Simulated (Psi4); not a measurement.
# TPSSh/cc-pVDZ run of BSiN2H5 (SMILES N[SiH]1BN1), part 2 of 2

Psi4 1.11.

**3. The distorted shape**

The input, bh5n2si.xyz:

```xyz
9
BH5N2Si
N     -1.086148     2.294396     0.062051
Si     0.258900     0.175500     0.530500
B     -0.233900    -1.625800     0.110200
N      0.650500    -0.971600    -0.738400
H     -0.669648     3.209596     0.056751
H     -2.010148     2.283596    -0.333449
H      1.441200     0.620900     1.305200
H     -0.741300    -2.702400     0.114400
H      1.134000    -1.211600    -1.592900
```

The input, run.py:

```python
import psi4

psi4.set_memory(2200000000)
psi4.set_num_threads(1)
psi4.set_output_file('psi4.out', False)

with open('bh5n2si.xyz') as f:
    atoms = ''.join(f.readlines()[2:])
mol = psi4.geometry('0 1\n' + atoms + 'symmetry c1')

psi4.set_options({
    'puream': True,
    'e_convergence': 1e-09,
    'd_convergence': 1e-08,
    'scf_type': 'pk',
    'dft_radial_points': 99,
    'dft_spherical_points': 590,
})

result = psi4.energy('tpssh/cc-pVDZ')
print(f'tpssh/cc-pVDZ energy: {result:.10f} Eh')
```

Launch:

```console
$ python run.py
```

psi4.out:

```text
Psi4 1.11 release

   => Loading Basis Set <=

    Name: CC-PVDZ
    Role: ORBITAL
    Keyword: BASIS

         ---------------------------------------------------------
                                   SCF
                              RKS Reference
                        1 Threads,   2098 MiB Core
         ---------------------------------------------------------

  ==> Geometry <==

    Molecular point group: c1
    Full point group: C1

    Geometry (in Angstrom), charge = 0, multiplicity = 1:

       Center              X                  Y                   Z               Mass
    ------------   -----------------  -----------------  -----------------  -----------------
         N           -1.054428871139     2.186782810228    -0.023057601065    14.003074004430
         SI           0.290619128861     0.067886810228     0.445391398935    27.976926534650
         B           -0.202180871139    -1.733413189772     0.025091398935    11.009305360000
         N            0.682219128861    -1.079213189772    -0.823508601065    14.003074004430
         H           -0.637928871139     3.101982810228    -0.028357601065     1.007825032230
         H           -1.978428871139     2.175982810228    -0.418557601065     1.007825032230
         H            1.472919128861     0.513286810228     1.220091398935     1.007825032230
         H           -0.709580871139    -2.810013189772     0.029291398935     1.007825032230
         H            1.165719128861    -1.319213189772    -1.678008601065     1.007825032230

  Running in c1 symmetry.

  Rotational constants: A =      0.46596  B =      0.09675  C =      0.09511 [cm^-1]
  Rotational constants: A =  13969.01151  B =   2900.63113  C =   2851.44548 [MHz]
  Nuclear repulsion =  134.061429513028173

  Charge       = 0
  Multiplicity = 1
  Electrons    = 38
  Nalpha       = 19
  Nbeta        = 19

  ==> Algorithm <==

  SCF Algorithm Type is PK.
  DIIS enabled.
  MOM disabled.
  Fractional occupation disabled.
  Guess Type is SAD.
  Energy threshold   = 1.00e-09
  Density threshold  = 1.00e-08
  Integral threshold = 1.00e-12

  ==> Primary Basis <==

  Basis Set: CC-PVDZ
    Blend: CC-PVDZ
    Number of shells: 41
    Number of basis functions: 85
    Number of Cartesian functions: 89
    Spherical Harmonics?: true
    Max angular momentum: 2

  ==> DFT Potential <==

   => LibXC <=

    Version 7.1.2

   => Composite Functional: TPSSH <=

    TPSSh Hyb-GGA Exchange-Correlation Functional

    Deriv               =              1
    GGA                 =           TRUE
    Meta                =           TRUE

    Exchange Hybrid     =           TRUE
    MP2 Hybrid          =          FALSE

   => Exchange Functionals <=

    0.9000   Tao, Perdew, Staroverov & Scuseria

   => Exact (HF) Exchange <=

    0.1000               HF

   => Correlation Functionals <=

    1.0000   Tao, Perdew, Staroverov & Scuseria

   => LibXC Density Thresholds  <==

    XC_HYB_MGGA_XC_TPSSH:  1.00E-15

   => Molecular Quadrature <=

    Radial Scheme          =       TREUTLER
    Pruning Scheme         =           NONE
    Nuclear Scheme         =       TREUTLER

    Blocking Scheme        =         OCTREE
    BS radius alpha        =              1
    Pruning alpha          =              1
    Radial Points          =             99
    Spherical Points       =            590
    Total Points           =         500445
    Total Blocks           =           3562
    Max Points             =            256
    Max Functions          =             85
    Weights Tolerance      =       1.00E-15

  ==> Integral Setup <==

  Using in-core PK algorithm.
   Calculation information:
      Number of atoms:                   9
      Number of AO shells:              41
      Number of primitives:            141
      Number of atomic orbitals:        89
      Number of basis functions:        85

      Integral cutoff                 1.00e-12
      Number of threads:                 1

  Performing in-core PK
  Using 13362680 doubles for integral storage.
  We computed 339253 shell quartets total.
  Whereas there are 371091 unique shell quartets.

  ==> DiskJK: Disk-Based J/K Matrices <==

    J tasked:                  Yes
    K tasked:                  Yes
    wK tasked:                  No
    Memory [MiB]:              398
    Schwarz Cutoff:          1E-12

  Cached 33.4% of DFT collocation blocks in 0.794 [GiB].

  Minimum eigenvalue in the overlap matrix is 3.4484189854E-03.
  Reciprocal condition number of the overlap matrix is 7.2367430521E-04.
    Using symmetric orthogonalization.

  ==> Pre-Iterations <==

  SCF Guess: Superposition of Atomic Densities via on-the-fly atomic UHF (no occupation information).

   -------------------------
    Irrep   Nso     Nmo
   -------------------------
     A         85      85
   -------------------------
    Total      85      85
   -------------------------

  ==> Iterations <==

                        Total Energy        Delta E     RMS |[F,P]|

   @RKS iter SAD:  -426.05614500736965   -4.26056e+02   0.00000e+00
   @RKS iter   1:  -426.23731718559890   -1.81172e-01   1.25771e-02 ADIIS/DIIS
   @RKS iter   2:  -423.15773572129740    3.07958e+00   2.30882e-02 ADIIS/DIIS
   @RKS iter   3:  -426.57341587636444   -3.41568e+00   6.27497e-03 ADIIS/DIIS
   @RKS iter   4:  -426.75133839062903   -1.77923e-01   3.36419e-03 ADIIS/DIIS
   @RKS iter   5:  -426.78200810130477   -3.06697e-02   1.67838e-03 ADIIS/DIIS
   @RKS iter   6:  -426.79119169740306   -9.18360e-03   5.30508e-04 ADIIS/DIIS
   @RKS iter   7:  -426.79255102168941   -1.35932e-03   1.15781e-04 ADIIS/DIIS
   @RKS iter   8:  -426.79261993369306   -6.89120e-05   1.71572e-05 DIIS
   @RKS iter   9:  -426.79262131600490   -1.38231e-06   3.04371e-06 DIIS
   @RKS iter  10:  -426.79262136343630   -4.74314e-08   7.95901e-07 DIIS
   @RKS iter  11:  -426.79262136659503   -3.15873e-09   1.72070e-07 DIIS
   @RKS iter  12:  -426.79262136672975   -1.34719e-10   2.74462e-08 DIIS
   @RKS iter  13:  -426.79262136673339   -3.63798e-12   7.92793e-09 DIIS
  Energy and wave function converged.

  ==> Post-Iterations <==

   Electrons on quadrature grid:
      Ntotal   =   37.9999999998 ; deviation = -2.237e-10

    Orbital Energies [Eh]
    ---------------------

    Doubly Occupied:

       1A    -66.061821     2A    -14.288443     3A    -14.201900
       4A     -6.729841     5A     -5.271399     6A     -3.621759
       7A     -3.619847     8A     -3.616336     9A     -0.874185
      10A     -0.733708    11A     -0.585700    12A     -0.474346
      13A     -0.425848    14A     -0.400003    15A     -0.356181
      16A     -0.333769    17A     -0.277360    18A     -0.255162
      19A     -0.158926

    Virtual:

      20A     -0.070252    21A     -0.031695    22A     -0.002008
      23A      0.054263    24A      0.093000    25A      0.103413
      26A      0.120768    27A      0.148816    28A      0.170805
      29A      0.182382    30A      0.253422    31A      0.255411
      32A      0.292413    33A      0.320378    34A      0.335886
      35A      0.366421    36A      0.391380    37A      0.424583
      38A      0.453535    39A      0.478027    40A      0.540611
      41A      0.553142    42A      0.601110    43A      0.623336
      44A      0.667168    45A      0.711466    46A      0.739989
      47A      0.749131    48A      0.772704    49A      0.801481
      50A      0.807757    51A      0.852390    52A      0.875737
      53A      0.900610    54A      0.923661    55A      1.025541
      56A      1.142717    57A      1.200866    58A      1.202681
      59A      1.270866    60A      1.332215    61A      1.432698
      62A      1.461301    63A      1.488011    64A      1.506204
      65A      1.536948    66A      1.556900    67A      1.608648
      68A      1.670627    69A      1.724267    70A      1.868877
      71A      1.973413    72A      1.985327    73A      2.022305
      74A      2.067066    75A      2.079524    76A      2.190515
      77A      2.244329    78A      2.268602    79A      2.326214
      80A      2.448194    81A      2.485213    82A      2.543945
      83A      2.880153    84A      2.994777    85A      3.028820

    Final Occupation by Irrep:
              A
    DOCC [    19 ]
    NA   [    19 ]
    NB   [    19 ]

  @RKS Final Energy:  -426.79262136673339

   => Energetics <=

    Nuclear Repulsion Energy =            134.0614295130281732
    One-Electron Energy =                -852.0301761970711141
    Two-Electron Energy =                 327.9004348539176590
    DFT Exchange-Correlation Energy =     -36.7243095366081107
    Empirical Dispersion Energy =           0.0000000000000000
    VV10 Nonlocal Energy =                  0.0000000000000000
    Total Energy =                       -426.7926213667333855

Computation Completed

Properties will be evaluated at   0.000000,   0.000000,   0.000000 [a0]

Properties computed using the SCF density matrix

 Multipole Moments:

 ------------------------------------------------------------------------------------
     Multipole            Electronic (a.u.)      Nuclear  (a.u.)        Total (a.u.)
 ------------------------------------------------------------------------------------

 L = 1.  Multiply by 2.5417464519 to convert [e a0] to [Debye]
 Dipole X            :          1.1264281           -0.4440953            0.6823328
 Dipole Y            :         -3.8397885            3.2094405           -0.6303480
 Dipole Z            :          0.3292849           -0.8325526           -0.5032677
 Magnitude           :                                                    1.0565013

 ------------------------------------------------------------------------------------

	total time  =         34 seconds =       0.57 minutes
```

The script printed:

```text
tpssh/cc-pVDZ energy: -426.7926213667 Eh
```

Wall time 36 s (1 thread of Intel Xeon 6975P-C (Granite Rapids), shared host); peak memory 1.3 GiB.

**4. What came out**

This closing draws on all 2 parts.

At TPSSh/cc-pVDZ:

```
                                                          quantity          value
                                         first shape: total energy  -426.90652 Eh
                                        first shape: dipole moment         2.22 D
                                          first shape: HOMO energy       -5.79 eV
                                          first shape: LUMO energy       -0.24 eV
                                        first shape: HOMO–LUMO gap        5.56 eV
                                     distorted shape: total energy  -426.79262 Eh
                                    distorted shape: dipole moment         2.69 D
                                      distorted shape: HOMO energy       -4.32 eV
                                      distorted shape: LUMO energy       -1.91 eV
                                    distorted shape: HOMO–LUMO gap        2.41 eV
energy change with the N1–Si2 bond stretched from 1.702 to 2.553 Å       3.099 eV
```

With the N1–Si2 bond stretched from 1.702 to 2.553 Å the energy rises by 3.10 eV (299 kJ/mol). The first shape isn't relaxed at this level, so the change isn't measured from a minimum.
